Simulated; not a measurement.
# MgTi7N8: band edges up the ladder, part 2 of 3

Aim: the band edges of MgTi7N8 at several levels of theory, all at one geometry, and what each level costs.

DFT PBEsol, scalar-relativistic, plane waves, PAW. The steps go on from the part before. Steps at another level of theory say so in their titles or inputs.

**4. The run at PBEsol**

input.yaml

```yaml
crystal:
  lattice:
    - [-4.2097805532, -4.2097805532, 0.0]
    - [0.0, -4.2097805532, 4.2097805532]
    - [-4.2097805532, 0.0, 4.2097805532]
  atoms:
    - { symbol: Mg, position: [0.5, 0.0, 0.0] }
    - { symbol: Ti, position: [0.0, 0.0, 0.0] }
    - { symbol: Ti, position: [0.5, 0.5, 0.0] }
    - { symbol: Ti, position: [0.0, 0.5, 0.0] }
    - { symbol: Ti, position: [0.5, 0.0, 0.5] }
    - { symbol: Ti, position: [0.0, 0.0, 0.5] }
    - { symbol: Ti, position: [0.5, 0.5, 0.5] }
    - { symbol: Ti, position: [0.0, 0.5, 0.5] }
    - { symbol: "N", position: [0.75, 0.25, 0.25] }
    - { symbol: "N", position: [0.2480259239, 0.2519740761, 0.2519740761] }
    - { symbol: "N", position: [0.7519740761, 0.7480259239, 0.2519740761] }
    - { symbol: "N", position: [0.2480259239, 0.7480259239, 0.2519740761] }
    - { symbol: "N", position: [0.7519740761, 0.2519740761, 0.7480259239] }
    - { symbol: "N", position: [0.2480259239, 0.2519740761, 0.7480259239] }
    - { symbol: "N", position: [0.7519740761, 0.7480259239, 0.7480259239] }
    - { symbol: "N", position: [0.25, 0.75, 0.75] }
basis:
  ecutwfc: 420
kpoints:
  mp_grid: { grid: [8, 8, 8] }
  band_path:
    path: [[0.0, 0.0, 0.0], [0.0, -0.5, -0.5], [0.0, 0.25, 0.25]]
    npoints: 1
hamiltonian:
  xc: pbesol
scf:
  occupations: { method: gaussian, width: 0.1 }
  n_extra_bands: 11
output:
  forces: true
  stress: true
  eigenvalues: true
```

On the command line:

```bash
> dft run input.yaml --threads 4 --pin off --max-ram 10240MiB --backend cpu --events-out ev --progress --plain --runs-dir out
```

Standard output:

```text
Warning: RAYON_NUM_THREADS=4 ignored (pool sized by the plan → 4); use --threads N
scf.n_extra_bands = 11 over 67 filled bands (N_el = 134.0): the run solves 78 bands
[... 8 set-up lines as earlier in the session ...]
Crystal: 16 atoms, lattice volume = 149.214 Å³
Basis set: ecut = 420 eV, 2891 PW (Γ), exchange–correlation on 80×80×80 points (8 copies of the dense FFT grid, shifted against one another)
Bands: 78, of which v1, the nominal top of the filled ones, is band 67 counted from 1 (66 counted from 0)
[... 2 set-up lines as earlier in the session ...]
k-points: 29 of 512
[... 13 set-up lines as earlier in the session ...]
SCF iter   1: F=—  HF=-22286.276468 eV  |F-HF|=—  |Δ(HF+E_count)|=         —  Δρ=1.37e-2  dr2=2.64e-1  ethr=1.77e-3  ⟨swp⟩=4.0  Hψ=8053  notcnv=0
preconditioner: auto → Kerker (q_TF=auto, 2.680 Å⁻¹)  [metal: Δε(μ)=0.024 eV  Ē_g=8.181 eV  σ=0.100 eV  W_gap=0.13  n_scr=58 (ndim 8)  ℏωp=25.4 eV  f_vac=0.000  D(μ)=6.87/eV (n_scr^D=58)]
SCF iter   2: F=—  HF=-22286.213153 eV  |F-HF|=—  |Δ(HF+E_count)|=   6.33e-2  Δρ=4.74e-3  dr2=3.36e-2  ethr=1.97e-4  ⟨swp⟩=2.0  Hψ=3266  notcnv=0  defer=4
SCF iter   3: F=—  HF=-22286.204255 eV  |F-HF|=—  |Δ(HF+E_count)|=   8.90e-3  Δρ=1.12e-3  dr2=2.86e-3  ethr=2.51e-5  ⟨swp⟩=2.0  Hψ=3263  notcnv=0  defer=4
SCF iter   4: F=—  HF=-22286.203645 eV  |F-HF|=—  |Δ(HF+E_count)|=   6.09e-4  Δρ=3.02e-4  dr2=4.13e-4  ethr=2.14e-6  ⟨swp⟩=2.0  Hψ=3099  notcnv=0  defer=4
SCF iter   5: F=—  HF=-22286.203535 eV  |F-HF|=—  |Δ(HF+E_count)|=   1.10e-4  Δρ=1.19e-4  dr2=5.21e-5  ethr=3.08e-7  ⟨swp⟩=2.0  Hψ=3044  notcnv=0  defer=4
SCF iter   6: F=—  HF=-22286.203507 eV  |F-HF|=—  |Δ(HF+E_count)|=   2.74e-5  Δρ=3.47e-5  dr2=3.16e-6  ethr=3.89e-8  ⟨swp⟩=2.0  Hψ=3249  notcnv=0  defer=29
SCF iter   7: F=—  HF=-22286.203507 eV  |F-HF|=—  |Δ(HF+E_count)|=   8.82e-7  Δρ=1.03e-5  dr2=1.66e-7  ethr=2.36e-9  ⟨swp⟩=2.0  Hψ=4119  notcnv=0  defer=32
SCF iter   8: F=-22286.203507 eV  HF=-22286.203507 eV  |F-HF|=2.79e-8  |Δ(HF+E_count)|=   3.23e-8  Δρ=4.49e-6  dr2=3.35e-8  ethr=7.46e-11  ⟨swp⟩=9.7  Hψ=9249  notcnv=0
SCF 1 converged in 8 iterations: F = -22286.203507 eV  dr2 = 3.35e-8
NSCF: frozen V_eff on 3 k-points
SCF converged after 8 iterations
Free energy (F): -22286.203507 eV
Harris-Foulkes:  -22286.203507 eV  (|F-HF|=2.79e-8)
Internal energy: -22286.168902 eV  (E = F + TS)
E sigma→0 (E₀):  -22286.186204 eV
Entropy (-TS):   -0.034604 eV (-2.163 meV/atom)
Fermi energy:    16.565098 eV
--- Per-component energies (eV) ---
  E_band       = -896.769189
  E_kinetic    = 3057.357521
  E_local      = -6921.314922  (includes V_loc(G=0)·N_el)
  E_nonlocal   = 507.093906
  E_hartree    = 2671.984417
  E_xc         = -1202.287524
  E_vxc        = -1523.557739  (∫ρ·V_xc dr)
  E_paw        = -8410.436066  (= ΣΔE_a)
  E_vpaw       = -1360.312562  (= ΣTr[D̂ρ^β])
  E_aug_tail   = 0.001192  (compensation charges beyond the density's cutoff)
  E_ewald      = -11989.826769
  E_core_change = 1.259343  (= ΣΔE_core)
  E_smearing   = -0.034604  (= −TS)
  E_closure    = 0.000000  (closes the sum)
  Σ components = -22286.203507   (vs F -22286.203507, Δ=0.00e0)
--- Forces (eV/Å), atoms counted from 1 ---
  atom   1  Mg    -0.00000000     0.00000000    -0.00000000
  atom   2  Ti    -0.00000000     0.00000000     0.00000000
  atom   3  Ti    -0.00000000     0.00000000     0.00000000
  atom   4  Ti    -0.00000000     0.00000000    -0.00000000
  atom   5  Ti    -0.00000000    -0.00000000    -0.00000000
  atom   6  Ti    -0.00000000     0.00000000    -0.00000000
  atom   7  Ti    -0.00000000    -0.00000000     0.00000000
  atom   8  Ti    -0.00000000    -0.00000000     0.00000000
  atom   9  N     -0.00000000    -0.00000000    -0.00000000
  atom  10  N      0.00000000     0.00000000     0.00024167
  atom  11  N     -0.00024167     0.00000000     0.00000000
  atom  12  N      0.00000000     0.00024167     0.00000000
  atom  13  N     -0.00000000    -0.00024167    -0.00000000
  atom  14  N      0.00024167    -0.00000000     0.00000000
  atom  15  N      0.00000000     0.00000000    -0.00024167
  atom  16  N     -0.00000000     0.00000000     0.00000000
  max |Σ_I F_I| component: 7.79e-18 eV/Å
--- Stress (GPa, compression-positive) ---
       -0.026789       0.000000      -0.000000
        0.000000      -0.026789      -0.000000
       -0.000000      -0.000000      -0.026789
  P = ⅓ Tr σ = -0.0268 GPa (-0.268 kbar)
--- Band table (eV; the first three rows and the last of 29) ---
  k-point 0: bands = ["-58.1867", "-40.9494", "-40.8666", "-40.8666", "-40.8666", "-40.8312", "-40.8312", "-40.7239", "-25.1516", "-25.1516", "-25.1516", "-17.7545", "-17.6906", "-17.6906", "-17.6906", "-17.5076", "-17.5076", "-17.5076", "-17.2730", "-17.2730", "-17.2730", "-17.1495", "-17.1495", "-17.1495", "-17.0992", "-17.0992", "-17.0946", "-17.0946", "-17.0946", "-17.0145", "-17.0145", "-17.0145", "-0.4461", "0.9104", "1.2938", "1.2938", "2.0210", "2.2018", "2.2018", "2.2018", "8.2598", "8.6130", "8.6130", "8.6130", "10.7106", "10.7106", "10.7106", "11.1446", "11.1446", "11.1446", "11.1946", "11.1946", "11.1946", "12.1475", "12.1475", "13.3333", "13.3333", "13.3333", "13.6556", "13.6556", "13.6556", "13.8493", "13.8493", "13.8493", "14.7974", "14.7974", "14.7974", "16.3824", "16.3824", "16.3824", "17.5229", "17.5229", "18.3297", "18.3611", "18.3611", "18.3760", "18.3760", "18.3760"]
  k-point 1: bands = ["-58.1867", "-40.9461", "-40.8694", "-40.8652", "-40.8652", "-40.8325", "-40.8325", "-40.7244", "-25.1516", "-25.1516", "-25.1515", "-17.7384", "-17.6784", "-17.6784", "-17.6727", "-17.5094", "-17.4951", "-17.4951", "-17.2797", "-17.2797", "-17.2673", "-17.1629", "-17.1502", "-17.1502", "-17.1123", "-17.1123", "-17.1005", "-17.0979", "-17.0979", "-17.0374", "-17.0173", "-17.0173", "-0.3671", "0.9506", "1.3217", "1.3217", "1.9400", "2.0961", "2.1667", "2.1667", "8.3902", "8.7252", "8.7252", "8.8003", "10.6718", "10.6772", "10.6772", "11.1463", "11.2004", "11.2004", "11.2328", "11.2328", "11.2618", "12.1205", "12.1205", "12.8133", "13.0096", "13.0096", "13.3813", "13.3813", "13.5063", "14.2549", "14.3661", "14.3661", "14.4660", "14.5344", "14.5344", "16.4902", "16.4902", "16.5892", "17.8313", "17.8313", "18.2254", "18.2254", "18.3377", "18.3377", "18.3994", "18.5183"]
  k-point 2: bands = ["-58.1867", "-40.9367", "-40.8777", "-40.8614", "-40.8614", "-40.8364", "-40.8364", "-40.7257", "-25.1516", "-25.1516", "-25.1513", "-17.6974", "-17.6456", "-17.6456", "-17.6217", "-17.5120", "-17.4610", "-17.4610", "-17.2994", "-17.2994", "-17.2516", "-17.2030", "-17.1546", "-17.1546", "-17.1488", "-17.1488", "-17.1166", "-17.1022", "-17.1022", "-17.0964", "-17.0238", "-17.0238", "-0.1377", "1.0660", "1.3998", "1.3998", "1.6359", "1.9024", "2.0716", "2.0716", "8.7302", "9.0425", "9.0425", "9.3447", "10.5404", "10.5838", "10.5838", "11.1548", "11.2588", "11.2588", "11.4253", "11.4253", "11.4594", "12.0231", "12.0231", "12.1368", "12.4606", "12.4606", "13.1242", "13.1242", "13.1307", "13.4115", "14.0238", "14.0238", "15.0317", "15.0317", "15.0808", "16.7125", "16.7125", "16.9043", "17.7884", "17.7884", "18.0512", "18.1994", "18.1994", "18.4670", "18.5313", "18.5886"]
  k-point 28: bands = ["-58.1867", "-40.8930", "-40.8930", "-40.8721", "-40.8672", "-40.8414", "-40.8414", "-40.7285", "-25.1513", "-25.1511", "-25.1511", "-17.5115", "-17.5115", "-17.5056", "-17.5025", "-17.4252", "-17.4111", "-17.4111", "-17.4097", "-17.3899", "-17.3150", "-17.2800", "-17.2800", "-17.2126", "-17.1782", "-17.1773", "-17.1483", "-17.1483", "-17.1467", "-17.0955", "-17.0955", "-17.0584", "0.9718", "0.9718", "1.1317", "1.1363", "1.6051", "1.6051", "1.8297", "1.9606", "9.8847", "10.0038", "10.1685", "10.1685", "10.1702", "10.4381", "10.4381", "10.6202", "11.1249", "11.1249", "11.1703", "11.4544", "11.6137", "11.6137", "11.7528", "12.0596", "12.1943", "12.1943", "12.3430", "12.3778", "12.6834", "12.6834", "12.7630", "13.3308", "16.0617", "16.1472", "16.5902", "16.5902", "17.6954", "17.6954", "17.7091", "17.8894", "17.8964", "17.9865", "18.0435", "18.0435", "18.4921", "18.4921"]
```

It took 15 s on 4 threads of Intel Xeon at 2.50GHz (Skylake/Cascade Lake), shared host; peak memory 0.77 GiB.

Levels at named points, in eV from the top of the last band filled by count:

| point | band 65 | band 66 | band 67 | band 68 | band 69 | band 70 |
| --- | --- | --- | --- | --- | --- | --- |
| Γ | -2.78 | -2.78 | -2.78 | -1.20 | -1.20 | -1.20 |
| top* | -3.02 | -2.16 | 0.00 | 0.03 | 0.08 | 0.08 |
| bottom* | -3.47 | -1.82 | -1.82 | -1.59 | -0.20 | -0.20 |

* Points where the relaxation's level has its edges, typed into the path; another level's edges can lie beside them.

**5. The run at PBEsol on the hybrid's mesh**

Edit input.yaml of step 4 so:

```diff
@@ -25,3 +25,3 @@
 kpoints:
-  mp_grid: { grid: [8, 8, 8] }
+  mp_grid: { grid: [4, 4, 4] }
   band_path:
```

On the command line:

```bash
> dft run input.yaml --threads 4 --pin off --max-ram 10240MiB --backend cpu --events-out ev --progress --plain --runs-dir out
```

Standard output:

```text
Warning: RAYON_NUM_THREADS=4 ignored (pool sized by the plan → 4); use --threads N
scf.n_extra_bands = 11 over 67 filled bands (N_el = 134.0): the run solves 78 bands
[... 8 set-up lines as earlier in the session ...]
Crystal: 16 atoms, lattice volume = 149.214 Å³
Basis set: ecut = 420 eV, 2891 PW (Γ), exchange–correlation on 80×80×80 points (8 copies of the dense FFT grid, shifted against one another)
Bands: 78, of which v1, the nominal top of the filled ones, is band 67 counted from 1 (66 counted from 0)
[... 2 set-up lines as earlier in the session ...]
k-points: 8 of 64
[... 13 set-up lines as earlier in the session ...]
SCF iter   1: F=—  HF=-22286.249111 eV  |F-HF|=—  |Δ(HF+E_count)|=         —  Δρ=1.45e-2  dr2=3.02e-1  ethr=1.77e-3  ⟨swp⟩=4.0  Hψ=2202  notcnv=0
preconditioner: auto → Resta (q_TF=auto, 2.680 Å⁻¹)  ε∞=10.6  [insulator: Δε(μ)=0.114 eV  Ē_g=8.190 eV  σ=0.100 eV  W_gap=0.58  n_scr=58 (ndim 8)  ℏωp=25.4 eV  f_vac=0.000  D(μ)=6.00/eV (n_scr^D=58)  ε∞_Penn≈10.6]
SCF iter   2: F=—  HF=-22286.177324 eV  |F-HF|=—  |Δ(HF+E_count)|=   7.18e-2  Δρ=4.47e-3  dr2=3.01e-2  ethr=2.26e-4  ⟨swp⟩=2.0  Hψ=957  notcnv=0  defer=4
preconditioner: auto → Kerker (q_TF=auto, 2.680 Å⁻¹)  [metal: Δε(μ)=0.081 eV  Ē_g=8.233 eV  σ=0.100 eV  W_gap=0.43  n_scr=58 (ndim 8)  ℏωp=25.4 eV  f_vac=0.000  D(μ)=6.16/eV (n_scr^D=58)]
SCF iter   3: F=—  HF=-22286.169374 eV  |F-HF|=—  |Δ(HF+E_count)|=   7.95e-3  Δρ=1.16e-3  dr2=2.92e-3  ethr=2.24e-5  ⟨swp⟩=2.0  Hψ=914  notcnv=0  defer=4
SCF iter   4: F=—  HF=-22286.168749 eV  |F-HF|=—  |Δ(HF+E_count)|=   6.24e-4  Δρ=3.18e-4  dr2=4.15e-4  ethr=2.18e-6  ⟨swp⟩=2.0  Hψ=893  notcnv=0  defer=4
SCF iter   5: F=—  HF=-22286.168642 eV  |F-HF|=—  |Δ(HF+E_count)|=   1.07e-4  Δρ=1.17e-4  dr2=4.80e-5  ethr=3.10e-7  ⟨swp⟩=2.0  Hψ=882  notcnv=0  defer=4
SCF iter   6: F=—  HF=-22286.168609 eV  |F-HF|=—  |Δ(HF+E_count)|=   3.31e-5  Δρ=3.45e-5  dr2=3.38e-6  ethr=3.58e-8  ⟨swp⟩=2.0  Hψ=872  notcnv=0  defer=4
SCF iter   7: F=—  HF=-22286.168608 eV  |F-HF|=—  |Δ(HF+E_count)|=   1.02e-6  Δρ=1.07e-5  dr2=1.88e-7  ethr=2.52e-9  ⟨swp⟩=2.0  Hψ=1131  notcnv=0  defer=4
SCF iter   8: F=-22286.168608 eV  HF=-22286.168608 eV  |F-HF|=2.18e-8  |Δ(HF+E_count)|=   4.16e-8  Δρ=4.29e-6  dr2=2.82e-8  ethr=7.46e-11  ⟨swp⟩=9.8  Hψ=2417  notcnv=0
SCF 1 converged in 8 iterations: F = -22286.168608 eV  dr2 = 2.82e-8
NSCF: frozen V_eff on 3 k-points
SCF converged after 8 iterations
Free energy (F): -22286.168608 eV
Harris-Foulkes:  -22286.168608 eV  (|F-HF|=2.18e-8)
Internal energy: -22286.136756 eV  (E = F + TS)
E sigma→0 (E₀):  -22286.152682 eV
Entropy (-TS):   -0.031852 eV (-1.991 meV/atom)
Fermi energy:    16.638486 eV
--- Per-component energies (eV) ---
  E_band       = -896.623813
  E_kinetic    = 3057.328674
  E_local      = -6921.480415  (includes V_loc(G=0)·N_el)
  E_nonlocal   = 507.208963
  E_hartree    = 2672.123757
  E_xc         = -1202.269170
  E_vxc        = -1523.533747  (∫ρ·V_xc dr)
  E_paw        = -8410.482331  (= ΣΔE_a)
  E_vpaw       = -1360.391676  (= ΣTr[D̂ρ^β])
  E_aug_tail   = 0.001191  (compensation charges beyond the density's cutoff)
  E_ewald      = -11989.826769
  E_core_change = 1.259343  (= ΣΔE_core)
  E_smearing   = -0.031852  (= −TS)
  E_closure    = -0.000000  (closes the sum)
  Σ components = -22286.168608   (vs F -22286.168608, Δ=0.00e0)
--- Forces (eV/Å), atoms counted from 1 ---
  atom   1  Mg    -0.00000000     0.00000000     0.00000000
  atom   2  Ti    -0.00000000     0.00000000     0.00000000
  atom   3  Ti    -0.00000000     0.00000000    -0.00000000
  atom   4  Ti    -0.00000000     0.00000000    -0.00000000
  atom   5  Ti    -0.00000000     0.00000000    -0.00000000
  atom   6  Ti    -0.00000000     0.00000000    -0.00000000
  atom   7  Ti    -0.00000000    -0.00000000     0.00000000
  atom   8  Ti    -0.00000000    -0.00000000     0.00000000
  atom   9  N     -0.00000000    -0.00000000     0.00000000
  atom  10  N      0.00000000    -0.00000000    -0.01877885
  atom  11  N      0.01877885     0.00000000    -0.00000000
  atom  12  N      0.00000000    -0.01877885     0.00000000
  atom  13  N     -0.00000000     0.01877885     0.00000000
  atom  14  N     -0.01877885    -0.00000000    -0.00000000
  atom  15  N     -0.00000000    -0.00000000     0.01877885
  atom  16  N     -0.00000000    -0.00000000     0.00000000
  max |Σ_I F_I| component: 2.20e-17 eV/Å
--- Stress (GPa, compression-positive) ---
       -0.001978      -0.000000       0.000000
       -0.000000      -0.001978       0.000000
       -0.000000      -0.000000      -0.001978
  P = ⅓ Tr σ = -0.0020 GPa (-0.020 kbar)
--- Band table (eV; the first three rows and the last of 8) ---
  k-point 0: bands = ["-58.1768", "-40.9494", "-40.8676", "-40.8676", "-40.8676", "-40.8322", "-40.8322", "-40.6954", "-25.1418", "-25.1418", "-25.1418", "-17.7647", "-17.6840", "-17.6840", "-17.6840", "-17.5088", "-17.5088", "-17.5088", "-17.2704", "-17.2704", "-17.2704", "-17.1471", "-17.1471", "-17.1471", "-17.1091", "-17.1091", "-17.0911", "-17.0911", "-17.0911", "-16.9979", "-16.9979", "-16.9979", "-0.4504", "0.8948", "1.2977", "1.2977", "1.9963", "2.2059", "2.2059", "2.2059", "8.2667", "8.6073", "8.6073", "8.6073", "10.7091", "10.7091", "10.7091", "11.1341", "11.1341", "11.1341", "11.1968", "11.1968", "11.1968", "12.1572", "12.1572", "13.3229", "13.3229", "13.3229", "13.6582", "13.6582", "13.6582", "13.8481", "13.8481", "13.8481", "14.7950", "14.7950", "14.7950", "16.3872", "16.3872", "16.3872", "17.5190", "17.5190", "18.3339", "18.3668", "18.3668", "18.3719", "18.3719", "18.3719"]
  k-point 1: bands = ["-58.1768", "-40.9368", "-40.8787", "-40.8624", "-40.8624", "-40.8374", "-40.8374", "-40.6972", "-25.1417", "-25.1417", "-25.1415", "-17.7067", "-17.6386", "-17.6386", "-17.6187", "-17.5126", "-17.4618", "-17.4618", "-17.2971", "-17.2971", "-17.2491", "-17.2038", "-17.1589", "-17.1589", "-17.1466", "-17.1466", "-17.1130", "-17.1044", "-17.1044", "-17.0746", "-17.0072", "-17.0072", "-0.1422", "1.0506", "1.4037", "1.4037", "1.6237", "1.8942", "2.0756", "2.0756", "8.7363", "9.0365", "9.0365", "9.3395", "10.5414", "10.5814", "10.5814", "11.1448", "11.2594", "11.2594", "11.4170", "11.4170", "11.4617", "12.0283", "12.0283", "12.1255", "12.4617", "12.4617", "13.1170", "13.1170", "13.1333", "13.4117", "14.0260", "14.0260", "15.0305", "15.0305", "15.0768", "16.7179", "16.7179", "16.9087", "17.7857", "17.7857", "18.0470", "18.2045", "18.2045", "18.4630", "18.5372", "18.5827"]
  k-point 2: bands = ["-58.1768", "-40.9095", "-40.9046", "-40.8499", "-40.8499", "-40.8499", "-40.8499", "-40.6989", "-25.1416", "-25.1416", "-25.1411", "-17.6158", "-17.5960", "-17.5768", "-17.5768", "-17.4055", "-17.4055", "-17.4005", "-17.3645", "-17.3053", "-17.3053", "-17.2642", "-17.2642", "-17.2164", "-17.1532", "-17.1464", "-17.1350", "-17.1350", "-17.1179", "-17.1179", "-17.0163", "-17.0163", "0.6340", "0.7032", "1.4312", "1.4630", "1.5794", "1.5794", "1.8771", "1.8771", "9.7584", "9.7800", "9.8851", "9.8851", "10.1653", "10.1653", "11.0542", "11.0817", "11.1939", "11.1939", "11.2213", "11.6059", "11.6059", "11.6523", "12.0060", "12.0060", "12.1711", "12.2075", "12.3112", "12.3112", "12.3318", "12.3318", "13.5018", "13.5018", "16.3216", "16.3852", "16.3852", "16.5052", "16.5052", "16.7207", "17.1611", "17.1611", "17.5431", "17.8649", "17.8838", "17.8838", "18.6727", "18.7155"]
  k-point 7: bands = ["-58.1768", "-40.8940", "-40.8940", "-40.8722", "-40.8682", "-40.8424", "-40.8424", "-40.6998", "-25.1415", "-25.1413", "-25.1413", "-17.5181", "-17.5181", "-17.5003", "-17.4983", "-17.4284", "-17.4062", "-17.4062", "-17.4031", "-17.3943", "-17.3118", "-17.2779", "-17.2779", "-17.2174", "-17.1797", "-17.1746", "-17.1483", "-17.1483", "-17.1410", "-17.0814", "-17.0814", "-17.0395", "0.9579", "0.9579", "1.1357", "1.1405", "1.5988", "1.5988", "1.8339", "1.9647", "9.8911", "9.9986", "10.1578", "10.1624", "10.1624", "10.4407", "10.4407", "10.6153", "11.1295", "11.1295", "11.1626", "11.4400", "11.6103", "11.6103", "11.7497", "12.0596", "12.1903", "12.1903", "12.3517", "12.3716", "12.6862", "12.6862", "12.7607", "13.3376", "16.0569", "16.1416", "16.5988", "16.5988", "17.6970", "17.6970", "17.7114", "17.8880", "17.8957", "17.9780", "18.0389", "18.0389", "18.4926", "18.4926"]
```

Run time: 6.5 s. Hardware: 4 threads of Intel Xeon at 2.50GHz (Skylake/Cascade Lake), shared host; peak memory 0.66 GiB.

Levels at named points, in eV from the top of the last band filled by count:

```
  point  band 65  band 66  band 67  band 68  band 69  band 70
      Γ    -2.78    -2.78    -2.78    -1.19    -1.19    -1.19
   top*    -3.02    -2.15     0.00     0.04     0.08     0.08
bottom*    -3.46    -1.81    -1.81    -1.58    -0.19    -0.19
```

* Points where the relaxation's level has its edges, typed into the path; another level's edges can lie beside them.

(Continued in part 3 of 3.)
